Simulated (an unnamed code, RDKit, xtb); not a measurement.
**BSi3H9O: which of the isomers drawn lies lowest?**

A sample of isomers of BSi3H9O is drawn. Aim: find which of them has the lowest free energy at 298.15 K, then its properties. The sample is small against all isomers, and the most stable one of this formula need not be in it.

Plan: many cheap relaxations first (GFN2-xTB), then density-functional screening, relaxation at B3LYP/def2-SVP, vibrations (at GFN2-xTB) and a final energy. The numbers are computed, not measured.

**1. Possible bonding patterns**

Isomers were taken from a list of plausible structures; this is a sample, not all of them. That gives 5 candidates.

```tsv
label	SMILES	spin
c046	B[Si@@H](O)[SiH2][SiH3]	singlet
c446	B[SiH2][SiH2][SiH2]O	singlet
c802	B[SiH2][Si@@H](O)[SiH3]	singlet
c819	B[Si](O)([SiH3])[SiH3]	singlet
c918	B[Si@@H]([SiH3])[SiH2]O	singlet
```

Candidates are built by distance geometry, with a force field where one applies, in up to four conformers (letters a to d).

**2. First filter: tight binding**

All 17 starts are relaxed the same way. One of them, c802a (taken from a list of positional isomers, embedded by distance geometry and UFF), in full:

File start.xyz:

```xyz
14
c802a
B     -0.135255     0.315251     0.696504
O      1.066695    -3.250456     1.590792
Si     1.225602    -0.585707    -0.294159
Si     0.979702    -2.804306    -0.103710
Si    -1.010371    -3.340959    -0.958451
H      0.098757     0.997853     1.617320
H     -1.265143     0.103217     0.430026
H      1.185712    -0.203975    -1.672245
H      2.599196    -0.208970     0.322675
H      2.022354    -3.518392    -0.807095
H      1.963120    -3.016238     1.859970
H     -1.071493    -2.964496    -2.348541
H     -1.216010    -4.804781    -0.767416
H     -2.042516    -2.648397    -0.182659
```

Run with:

```sh
xtb start.xyz --gfn 2 --opt
```

Output, cut to the lines that bear on the results:

```text
* xtb version 6.7.1
[...]
          :  # basis functions                  47          :
[...]
          :  # electrons                        30          :
[...]
          :  Hamiltonian                  GFN2-xTB          :
[...]
          :  net charge                          0          :
          :  unpaired electrons                  0          :
[...]
   *** convergence criteria satisfied after 15 iterations ***
[...]
   *** GEOMETRY OPTIMIZATION CONVERGED AFTER 18 ITERATIONS ***
[...]
   *** convergence criteria satisfied after 3 iterations ***
[...]
         ::                     SUMMARY                     ::
         :::::::::::::::::::::::::::::::::::::::::::::::::::::
         :: total energy             -15.071069132815 Eh    ::
         :: gradient norm              0.000960473365 Eh/a0 ::
         :: HOMO-LUMO gap              1.779683387802 eV    ::
         ::.................................................::
         :: SCC energy               -15.197996411370 Eh    ::
         :: -> isotropic ES            0.063369831488 Eh    ::
         :: -> anisotropic ES          0.003216261551 Eh    ::
         :: -> anisotropic XC          0.003340432658 Eh    ::
         :: -> dispersion             -0.010231063029 Eh    ::
         :: repulsion energy           0.126927278556 Eh    ::
         :: add. restraining           0.000000000000 Eh    ::
         :: total charge               0.000000000000 e     ::
         :::::::::::::::::::::::::::::::::::::::::::::::::::::
[...]
        15        2.0000           -0.3386516              -9.2152 (HOMO)
        16                         -0.2732494              -7.4355 (LUMO)
[...]
     #   Z          covCN         q      C6AA      α(0)
     1   5 B        2.820     0.158    18.880     7.258
     2   8 O        1.575    -0.523    23.454     6.535
     3  14 Si       3.701     0.300   102.242    19.365
     4  14 Si       3.557     0.377   102.017    19.446
     5  14 Si       3.696     0.372   100.401    19.192
     6   1 H        0.938    -0.105     5.741     3.746
     7   1 H        0.938    -0.108     5.856     3.784
     8   1 H        0.915    -0.144     7.404     4.256
     9   1 H        0.913    -0.129     6.691     4.046
    10   1 H        0.913    -0.122     6.418     3.963
    11   1 H        0.808     0.287     0.762     1.371
    12   1 H        0.917    -0.140     7.222     4.203
    13   1 H        0.918    -0.102     5.642     3.715
    14   1 H        0.917    -0.118     6.244     3.908
[...]
     #   Z sym  total        # sym  WBO       # sym  WBO       # sym  WBO
 ---------------------------------------------------------------------------
     1   5 B    3.175 --     6 H    0.989     7 H    0.988     3 Si   0.981
                             4 Si   0.103
     2   8 O    2.121 --     4 Si   1.160    11 H    0.896
     3  14 Si   3.623 --     1 B    0.981     8 H    0.894     9 H    0.889
                             4 Si   0.762
     4  14 Si   3.858 --     2 O    1.160    10 H    0.876     5 Si   0.823
                             3 Si   0.762     1 B    0.103
     5  14 Si   3.642 --    13 H    0.900    12 H    0.900    14 H    0.898
                             4 Si   0.823
     6   1 H    0.989 --     1 B    0.989
     7   1 H    0.988 --     1 B    0.988
     8   1 H    0.979 --     3 Si   0.894
     9   1 H    0.983 --     3 Si   0.889
[...]
molecular dipole:
                 x           y           z       tot (Debye)
 q only:        0.399       0.030      -0.026
   full:        0.386       0.093       0.420       1.470
molecular quadrupole (traceless):
[...]
          | TOTAL ENERGY              -15.071069132815 Eh   |
          | GRADIENT NORM               0.000960473365 Eh/α |
          | HOMO-LUMO GAP               1.779683387802 eV   |
           -------------------------------------------------
[...]
```

Hardware: 2 threads of Intel Xeon 6975P-C (Granite Rapids), shared host.

**3. Distinct minima at GFN2-xTB**

17 of the 17 relaxations converged; 2 ended on a minimum already found. 15 distinct structures remain:

```tsv
label	start	SMILES after	spin	energy (kcal/mol)
c802a	drawn	B[SiH2][Si@@H](O)[SiH3]	singlet	0.0
c446a	drawn	B[SiH2][SiH2][SiH2]O	singlet	0.3
c802d	drawn	B[SiH2][Si@@H](O)[SiH3]	singlet	0.4
c446b	drawn	B[SiH2][SiH2][SiH2]O	singlet	0.5
c918c	drawn	B[Si@@H]([SiH3])[SiH2]O	singlet	0.6
c918a	drawn	B[Si@@H]([SiH3])[SiH2]O	singlet	0.7
c918b	drawn	B[Si@@H]([SiH3])[SiH2]O	singlet	0.8
c802b	drawn	B[SiH2][Si@@H](O)[SiH3]	singlet	1.0
c446c	drawn	B[SiH2][SiH2][SiH2]O	singlet	1.1
c046c	drawn	B[Si@@H](O)[SiH2][SiH3]	singlet	1.1
c046b	drawn	B[Si@@H](O)[SiH2][SiH3]	singlet	1.6
c819a	drawn	B[Si](O)([SiH3])[SiH3]	singlet	1.7
c046d	drawn	B[Si@@H](O)[SiH2][SiH3]	singlet	1.8
c918d	drawn	B[Si@@H]([SiH3])[SiH2]O	singlet	1.8
c046a	drawn	B[Si@@H](O)[SiH2][SiH3]	singlet	2.0
```

**4. Single points on the low minima**

A choice of the minima (the low ones first, few conformers of a pattern, up to a cap) and the lowest that fell apart get a single point at r2SCAN-D4/def2-SVP on the tight-binding geometry, and one at HF/STO-3G for comparison. The lowest singlets are also tried as triplets at the same geometry (label ending in t). Within 40 kcal/mol but not screened, among others: c918b, c802b, c446c, c046d, c918d, c046a. The first, c802a:

File input.yaml:

```yaml
crystal:
  periodic: [false, false, false]
  atoms:
    - {symbol: B, position_ang: [-0.043867, 0.476387, 0.775585]}
    - {symbol: O, position_ang: [0.975566, -3.164551, 1.397426]}
    - {symbol: Si, position_ang: [1.305609, -0.384788, -0.304756]}
    - {symbol: Si, position_ang: [0.969415, -2.708619, -0.182255]}
    - {symbol: Si, position_ang: [-1.049341, -3.590519, -0.873018]}
    - {symbol: H, position_ang: [0.123935, 0.711826, 1.910888]}
    - {symbol: H, position_ang: [-1.112877, 0.698586, 0.346812]}
    - {symbol: H, position_ang: [1.312177, -0.077650, -1.746567]}
    - {symbol: H, position_ang: [2.712610, -0.119870, 0.075729]}
    - {symbol: H, position_ang: [2.124794, -3.393517, -0.805486]}
    - {symbol: H, position_ang: [1.727295, -3.030500, 1.967866]}
    - {symbol: H, position_ang: [-1.284337, -3.264806, -2.284663]}
    - {symbol: H, position_ang: [-1.174319, -5.047319, -0.764654]}
    - {symbol: H, position_ang: [-2.186309, -3.035015, -0.129896]}
basis:
  gaussian:
    orbitals: def2-SVP
hamiltonian:
  xc: {name: r2SCAN}
  dispersion: d4
scf:
  lower_state_search: "off"
output: {orbitals: {seedname: orbitals}}
```

Run with:

```sh
dft run input.yaml --threads 2 --pin off --max-ram 5220MiB --events-out events.jsonl --progress --plain --runs-dir runs
```

Output, cut to the lines that bear on the results:

```text
Warning: RAYON_NUM_THREADS=2 ignored (pool sized by the plan → 2); use --threads N
Functional definition: r2SCAN
  name "r2SCAN"
[...]
1407 factors; their error is unknown
[...]
mean field -26488.83119172 eV, -973.4465915211 hartree, gradient 8.9e-6 eV, S^2 0.000000; 0 other end points of the search recorded, 0 dependent functions left out
reference -26488.83120512 eV, -973.4465920136 hartree; 32, 32 occupied and 95, 95 virtual orbitals, 1407 factors
Total energy: -26488.91982138 eV, -973.4498486011 hartree
Checks for a lower state left out: stability, starts, cluster_reference, orbital_swaps, neighbouring_geometries, increment
```

Run time: 1.4 s. Hardware: 2 threads of Intel Xeon 6975P-C (Granite Rapids), shared host.

Relative energies in kcal/mol, each column from its lowest structure that stays in one piece:

```tsv
label	SMILES	spin	GFN2-xTB	HF/STO-3G	r2SCAN-D4/def2-SVP
c918c	B[Si@@H]([SiH3])[SiH2]O	singlet	0.6	0.0	0.0
c918a	B[Si@@H]([SiH3])[SiH2]O	singlet	0.7	0.3	0.3
c446a	B[SiH2][SiH2][SiH2]O	singlet	0.3	2.8	1.8
c046b	B[Si@@H](O)[SiH2][SiH3]	singlet	1.6	1.5	2.7
c819a	B[Si](O)([SiH3])[SiH3]	singlet	1.7	1.5	2.7
c046c	B[Si@@H](O)[SiH2][SiH3]	singlet	1.1	2.1	2.8
c446b	B[SiH2][SiH2][SiH2]O	singlet	0.5	2.4	3.3
c802a	B[SiH2][Si@@H](O)[SiH3]	singlet	0.0	2.5	4.2
c802d	B[SiH2][Si@@H](O)[SiH3]	singlet	0.4	2.7	4.2
c918ct	B[Si@@H]([SiH3])[SiH2]O	triplet	–	–	70.4
c446at	B[SiH2][SiH2][SiH2]O	triplet	–	–	73.6
```

**5. Relaxing the best candidates**

5 candidates are relaxed at B3LYP/def2-SVP (chosen among the lowest in one piece, one conformer a pattern). The first, c918c:

File input.yaml:

```yaml
crystal:
  periodic: [false, false, false]
  atoms:
    - {symbol: B, position_ang: [-1.237322, 0.307504, 1.758297]}
    - {symbol: O, position_ang: [-0.720501, 0.489643, -3.144374]}
    - {symbol: Si, position_ang: [-0.262159, 0.382619, 0.091686]}
    - {symbol: Si, position_ang: [1.200349, -1.433265, -0.122554]}
    - {symbol: Si, position_ang: [-1.631715, 0.474919, -1.792070]}
    - {symbol: H, position_ang: [-1.091449, 1.090310, 2.616132]}
    - {symbol: H, position_ang: [-1.997994, -0.560483, 1.963122]}
    - {symbol: H, position_ang: [0.636749, 1.571721, -0.017647]}
    - {symbol: H, position_ang: [2.188235, -1.528844, 0.958121]}
    - {symbol: H, position_ang: [0.476831, -2.707818, -0.122186]}
    - {symbol: H, position_ang: [1.971595, -1.394339, -1.367975]}
    - {symbol: H, position_ang: [-2.531407, 1.638911, -1.824715]}
    - {symbol: H, position_ang: [-2.421676, -0.726027, -2.043500]}
    - {symbol: H, position_ang: [-0.040716, 1.139180, -3.293520]}
basis:
  gaussian:
    orbitals: def2-SVP
relax:
  f_tol: 0.006
scf:
  lower_state_search: off
hamiltonian:
  xc: {name: B3LYP}
```

Run with:

```sh
dft run input.yaml --threads 2 --pin off --max-ram 5220MiB --events-out events.jsonl --progress --plain --runs-dir runs
```

Output, cut to the lines that bear on the results:

```text
Warning: RAYON_NUM_THREADS=2 ignored (pool sized by the plan → 2); use --threads N
[...]
Functional definition: B3LYP
  name "B3LYP"
[...]
1317 factors; integrals over basis functions are off by at most 4.3e-4 eV
[...]
mean field -26494.63268537 eV, -973.6597924802 hartree, gradient 5.7e-6 eV, S^2 0.000000; 0 other end points of the search recorded, 0 dependent functions left out
[...]
reference -26494.63301308 eV, -973.6598045234 hartree; 32, 32 occupied and 95, 95 virtual orbitals, 1317 factors
relax step   1: F+E_penalty+E_count = -26494.63268537 eV  Δ(F+E_penalty+E_count) = +0.000e0 eV  max|allowed force component| = 1.196e0 eV/Å  Δτ_max = 0.0000 Å  (14 SCF iters, accepted)
[...]
relax step   7: F+E_penalty+E_count = -26494.88601523 eV  Δ(F+E_penalty+E_count) = -2.012e-3 eV  max|allowed force component| = 2.028e-2 eV/Å  Δτ_max = 0.0285 Å  (20 SCF iters, accepted)
[...]
Atom 5 at    -1.322484     0.980165     2.732049 Å, force     0.000097     0.000008    -0.000012 eV/Å
Atom 6 at    -1.944667    -0.809307     1.901614 Å, force     0.000123    -0.000190     0.000014 eV/Å
Atom 7 at     0.610348     1.774861     0.180018 Å, force    -0.000213     0.000161     0.000009 eV/Å
Atom 8 at     2.148800    -1.549551     0.914012 Å, force     0.000228    -0.000043    -0.000091 eV/Å
Atom 9 at     0.438147    -2.539771    -0.491693 Å, force    -0.000107    -0.000225    -0.000302 eV/Å
Atom 10 at     2.078546    -1.020168    -1.444392 Å, force     0.000143    -0.000210    -0.000143 eV/Å
Atom 11 at    -2.158551     1.909203    -2.000633 Å, force    -0.000144     0.000111    -0.000376 eV/Å
Atom 12 at    -2.727294    -0.418094    -1.601406 Å, force    -0.000356     0.000121     0.000088 eV/Å
Atom 13 at     0.040267     0.472142    -3.366445 Å, force     0.000072     0.000157     0.000178 eV/Å
Dipole moment:     0.126628     0.210017     0.008012 e Å
Checks for a lower state left out: stability, starts, cluster_reference, orbital_swaps, neighbouring_geometries, increment
```

It took 46 s on 2 threads of Intel Xeon 6975P-C (Granite Rapids), shared host.

Energy change by step (eV): 0.0000, -0.1940, -0.2291, -0.2248, -0.2487, -0.2513, -0.2533, -0.2543, -0.2548, -0.2554, -0.2564, -0.2573, -0.2579, -0.2582, -0.2588, -0.2592, -0.2597, -0.2600, -0.2601, -0.2602, -0.2603, -0.2604, -0.2605, -0.2605, -0.2605, -0.2605, -0.2605.

After the run. Bond lengths: B1–Si3 2.001 Å, Si3–Si4 2.368 Å, O2–Si5 1.678 Å, Si3–Si5 2.379 Å, B1–H6 1.206 Å, B1–H7 1.207 Å, Si3–H8 1.499 Å, Si4–H9 1.494 Å, Si4–H10 1.492 Å, Si4–H11 1.494 Å, Si5–H12 1.497 Å, Si5–H13 1.487 Å, O2–H14 0.965 Å. Some angles: B1–Si3–Si4 110.2°, B1–Si3–Si5 111.0°, Si4–Si3–Si5 103.0°, O2–Si5–Si3 110.6°, B1–Si3–H8 114.7°, Si4–Si3–H8 108.1°, Si5–Si3–H8 109.2°, Si3–B1–H6 122.8°, Si3–B1–H7 119.2°, Si3–Si4–H9 111.7°.

**6. The relaxed candidates**

```tsv
label	spin	r2SCAN-D4/def2-SVP (kcal/mol)	B3LYP/def2-SVP, relaxed (kcal/mol)	time	note
c446a	singlet	1.8	0.0	71 s	rearranged to [BH2-]1[OH+][SiH2][SiH2][SiH2]1
c918c	singlet	0.0	14.0	46 s	
c046b	singlet	2.7	16.1	37 s	
c819a	singlet	2.7	16.5	21 s	
c802a	singlet	4.2	16.7	89 s
```

c446a: Bond lengths: B1–O2 1.656 Å, B1–Si3 2.041 Å, Si3–Si4 2.380 Å, O2–Si5 1.771 Å, Si4–Si5 2.359 Å, B1–H6 1.215 Å, B1–H7 1.219 Å, Si3–H8 1.500 Å, Si3–H9 1.496 Å, Si4–H10 1.494 Å, Si4–H11 1.494 Å, Si5–H12 1.492 Å, Si5–H13 1.492 Å, O2–H14 0.968 Å. Some angles: B1–O2–Si5 125.3°, O2–B1–Si3 104.4°, B1–Si3–Si4 100.4°, Si3–Si4–Si5 95.1°, O2–Si5–Si4 99.5°, B1–O2–H14 110.0°, Si5–O2–H14 118.9°, O2–B1–H6 103.9°, O2–B1–H7 106.3°, Si3–B1–H6 115.4°.

c918c: Bond lengths: B1–Si3 2.001 Å, Si3–Si4 2.368 Å, O2–Si5 1.678 Å, Si3–Si5 2.379 Å, B1–H6 1.206 Å, B1–H7 1.207 Å, Si3–H8 1.499 Å, Si4–H9 1.494 Å, Si4–H10 1.492 Å, Si4–H11 1.494 Å, Si5–H12 1.497 Å, Si5–H13 1.487 Å, O2–H14 0.965 Å. Some angles: B1–Si3–Si4 110.2°, B1–Si3–Si5 111.0°, Si4–Si3–Si5 103.0°, O2–Si5–Si3 110.6°, B1–Si3–H8 114.7°, Si4–Si3–H8 108.1°, Si5–Si3–H8 109.2°, Si3–B1–H6 122.8°, Si3–B1–H7 119.2°, Si3–Si4–H9 111.7°.

c046b: Bond lengths: B1–Si3 1.996 Å, O2–Si3 1.682 Å, Si3–Si4 2.385 Å, Si4–Si5 2.359 Å, B1–H6 1.205 Å, B1–H7 1.208 Å, Si3–H8 1.503 Å, O2–H9 0.965 Å, Si4–H10 1.499 Å, Si4–H11 1.497 Å, Si5–H12 1.493 Å, Si5–H13 1.494 Å, Si5–H14 1.493 Å. Some angles: B1–Si3–O2 111.5°, B1–Si3–Si4 107.3°, O2–Si3–Si4 110.8°, Si3–Si4–Si5 112.9°, B1–Si3–H8 110.7°, O2–Si3–H8 111.0°, Si4–Si3–H8 105.3°, Si3–B1–H6 123.1°, Si3–B1–H7 118.7°, Si3–O2–H9 116.8°.

c819a: Bond lengths: B1–Si3 1.995 Å, O2–Si3 1.691 Å, Si3–Si4 2.384 Å, Si3–Si5 2.365 Å, B1–H6 1.208 Å, B1–H7 1.208 Å, O2–H8 0.965 Å, Si4–H9 1.494 Å, Si4–H10 1.496 Å, Si4–H11 1.494 Å, Si5–H12 1.493 Å, Si5–H13 1.493 Å, Si5–H14 1.494 Å. Some angles: B1–Si3–O2 116.4°, B1–Si3–Si4 106.0°, B1–Si3–Si5 110.7°, O2–Si3–Si4 110.2°, O2–Si3–Si5 105.7°, Si4–Si3–Si5 107.5°, Si3–B1–H6 118.9°, Si3–B1–H7 123.5°, Si3–O2–H8 116.0°, Si3–Si4–H9 110.0°.

**7. Vibrations and thermal terms**

The lowest few in one piece go on as finalists. In this search the thermal terms come from GFN2-xTB at its own nearest minimum. The first, c446a:

File start.xyz:

```xyz
14
c446a
B     -0.010589    -0.019947     0.145625
O      1.120636     0.681377    -0.839458
Si    -1.670927    -0.188367    -1.029825
Si    -0.659059    -0.572839    -3.149116
Si     1.478544     0.184680    -2.501348
H     -0.107875     0.755805     1.076022
H      0.431273    -1.114550     0.448310
H     -2.524588     1.030906    -1.213023
H     -2.588050    -1.333708    -0.737018
H     -1.103742     0.219520    -4.334904
H     -0.503120    -2.001051    -3.558978
H      2.043694     1.421219    -3.114746
H      2.576451    -0.820421    -2.395579
H      1.826669     1.072830    -0.305514
```

Run with:

```sh
xtb start.xyz --gfn 2 --ohess tight
```

Output, cut to the lines that bear on the results:

```text
* xtb version 6.7.1
[...]
          :  # basis functions                  47          :
[...]
          :  # electrons                        30          :
[...]
          :  Hamiltonian                  GFN2-xTB          :
[...]
          :  net charge                          0          :
          :  unpaired electrons                  0          :
[...]
   *** convergence criteria satisfied after 16 iterations ***
[...]
   *** GEOMETRY OPTIMIZATION CONVERGED AFTER 17 ITERATIONS ***
[...]
   *** convergence criteria satisfied after 3 iterations ***
[...]
         ::                     SUMMARY                     ::
         :::::::::::::::::::::::::::::::::::::::::::::::::::::
         :: total energy             -15.091382524988 Eh    ::
         :: gradient norm              0.000418204901 Eh/a0 ::
         :: HOMO-LUMO gap              3.197286931457 eV    ::
         ::.................................................::
         :: SCC energy               -15.205244063653 Eh    ::
         :: -> isotropic ES            0.063594694475 Eh    ::
         :: -> anisotropic ES          0.004050818605 Eh    ::
         :: -> anisotropic XC         -0.002475869682 Eh    ::
         :: -> dispersion             -0.011601995327 Eh    ::
         :: repulsion energy           0.113861538665 Eh    ::
         :: add. restraining           0.000000000000 Eh    ::
         :: total charge               0.000000000000 e     ::
         :::::::::::::::::::::::::::::::::::::::::::::::::::::
[...]
        15        2.0000           -0.3312820              -9.0146 (HOMO)
        16                         -0.2137838              -5.8174 (LUMO)
[...]
molecular dipole:
                 x           y           z       tot (Debye)
 q only:        0.625       0.117      -0.799
   full:        1.088       0.313      -0.285       2.968
molecular quadrupole (traceless):
[...]
          | TOTAL ENERGY              -15.091382524990 Eh   |
          | TOTAL ENTHALPY            -14.996678493359 Eh   |
          | TOTAL FREE ENERGY         -15.040419652458 Eh   |
          | GRADIENT NORM               0.000418170829 Eh/α |
[...]
```

**8. Thermal terms of the finalists**

As xtb prints them, at 298.15 K, with its own treatment of low modes:

```tsv
label	SMILES	spin	lowest mode (cm⁻¹)	zero-point (kcal/mol)	G − E (kcal/mol)
c446a	[BH2-]1[OH+][SiH2][SiH2][SiH2]1	singlet	51	52.9	32.0
c918c	B[Si@@H]([SiH3])[SiH2]O	singlet	12i	51.2	28.2
c046b	B[Si@@H](O)[SiH2][SiH3]	singlet	14	51.1	28.3
c819a	B[Si](O)([SiH3])[SiH3]	singlet	42	50.9	27.8
c802a	B[SiH2][Si@@H](O)[SiH3]	singlet	18	51.1	28.4
```

c918c keeps an imaginary mode, a small one that points to a nearly free motion; the harmonic terms are rough for it.

**9. The final energy**

Each finalist gets a single point at CCSD(T)/def2-SVP + MP2/def2-TZVPP - MP2/def2-SVP.

c446a, CCSD(T)/def2-SVP:

File input.yaml:

```yaml
crystal:
  periodic: [false, false, false]
  atoms:
    - symbol: B
      position_ang: [-0.010589, -0.019947, 0.145625]
    - symbol: O
      position_ang: [1.120636, 0.681377, -0.839458]
    - symbol: Si
      position_ang: [-1.670927, -0.188367, -1.029825]
    - symbol: Si
      position_ang: [-0.659059, -0.572839, -3.149116]
    - symbol: Si
      position_ang: [1.478544, 0.184680, -2.501348]
    - symbol: H
      position_ang: [-0.107875, 0.755805, 1.076022]
    - symbol: H
      position_ang: [0.431273, -1.114550, 0.448310]
    - symbol: H
      position_ang: [-2.524588, 1.030906, -1.213023]
    - symbol: H
      position_ang: [-2.588050, -1.333708, -0.737018]
    - symbol: H
      position_ang: [-1.103742, 0.219520, -4.334904]
    - symbol: H
      position_ang: [-0.503120, -2.001051, -3.558978]
    - symbol: H
      position_ang: [2.043694, 1.421219, -3.114746]
    - symbol: H
      position_ang: [2.576451, -0.820421, -2.395579]
    - symbol: H
      position_ang: [1.826669, 1.072830, -0.305514]
basis:
  gaussian:
    orbitals: def2-SVP
correlation:
  method: ccsd_t
  frozen_orbitals: {Si: 5, H: 0, O: 1, B: 1}
```

Run with:

```sh
dft run input.yaml --threads 2 --pin off --max-ram 5220MiB --events-out events.jsonl --progress --plain --runs-dir runs
```

Output, cut to the lines that bear on the results:

```text
Warning: RAYON_NUM_THREADS=2 ignored (pool sized by the plan → 2); use --threads N
Functional definition: HF
  name "HF"
[...]
1238 factors; integrals over basis functions are off by at most 1.2e-3 eV
[...]
mean field -26428.78550475 eV, -971.2399532254 hartree, gradient 5.4e-6 eV, S^2 0.000000; 0 other end points of the search recorded, 0 dependent functions left out
17 core orbitals not correlated: weight in the atoms' cores, before any rotation towards them, 1.000 or more for the frozen orbitals, at most 0.000 for the correlated occupied ones
reference -26428.78550475 eV, -971.2399532254 hartree; 15, 15 occupied and 95, 95 virtual orbitals, 1238 factors
second order -15.92929228 eV of doubles, -0.00000000 eV of singles
cycle   1  -17.34395029 eV  change    -1.4e0 eV  update   1.1e-1
[...]
cycle   9  -18.03810242 eV  change   -1.6e-5 eV  update   1.7e-5
perturbative correction -0.50665954 eV, -0.0186193948 hartree
Total energy: -26447.33026672 eV, -971.9214606575 hartree
```

Wall time 6 s (2 threads of Intel Xeon 6975P-C (Granite Rapids), shared host); peak memory 0.78 GiB.

[end of part 1 of 2]
